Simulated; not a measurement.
# SiO2: the cost of one run

Computed with an electronic-structure code (DFT PBE+D3(BJ), scalar-relativistic, plane waves, PAW, unless a step's input says otherwise).

2 further runs of the same task are left out: 2 set aside as unsound or not needed.

### 1 The system as given

It takes space group P-3m1 (No. 164, trigonal). The conventional cell has a = 2.689 Å, b = 2.689 Å, c = 32.000 Å, α = 90.00°, β = 90.00°, γ = 120.00°. Around Si (site symmetry -3m) lie 6 O at 1.80 Å. Around O (site symmetry 3m) lie 3 Si at 1.80 Å.

Coordinates:

```
Si O
1.0
     2.68853    0.00000    0.00000
    -1.34426    2.32833    0.00000
     0.00000    0.00000   32.00000
Si O
1 2
Direct
  0.00000 0.00000 0.50000
  0.33333 0.66667 0.52868
  0.66667 0.33333 0.47132
```

The sheet was relaxed beforehand at this level: -1773.5351 eV a cell, gap on the mesh 6.75 eV, ionisation potential 9.03 eV, electron affinity 2.28 eV.

### 2 The same atoms with PBE+D3(BJ) with spin-orbit coupling

The sheet is isolated along c: the input cuts the Coulomb interaction between periodic copies.

File input.yaml:

```yaml
crystal:
  lattice:
    - [2.6885251385, 0.0, 0.0]
    - [-1.3442625693, 2.3283310687, 0.0]
    - [0.0, 0.0, 32.0]
  atoms:
    - { symbol: Si, position: [0.0, 0.0, 0.5] }
    - { symbol: O, position: [0.3333333333, 0.6666666667, 0.5286754723] }
    - { symbol: O, position: [0.6666666667, 0.3333333333, 0.4713245277] }
  periodic: [true, true, false]
basis:
  ecutwfc: 420
kpoints:
  mp_grid: { grid: [9, 9, 1] }
  band_path:
    path:
      - [0, 0, 0]
      - [0.5, 0, 0]
      - [0.333333333333, 0.333333333333, 0]
      - [0, 0, 0]
    npoints: 16
hamiltonian:
  xc: pbe
  dispersion: d3bj
scf:
  occupations: { method: gaussian, width: 0.02 }
output:
  forces: true
  stress: true
  eigenvalues: true
  populations: true
magnetization:
  noncollinear: true
  spin_orbit: true
```

**Question.** How long does this run take on 1 thread of an x86-64 CPU, shared host, and how much memory does it need?

About 31 s, with a peak of 0.61 GiB.
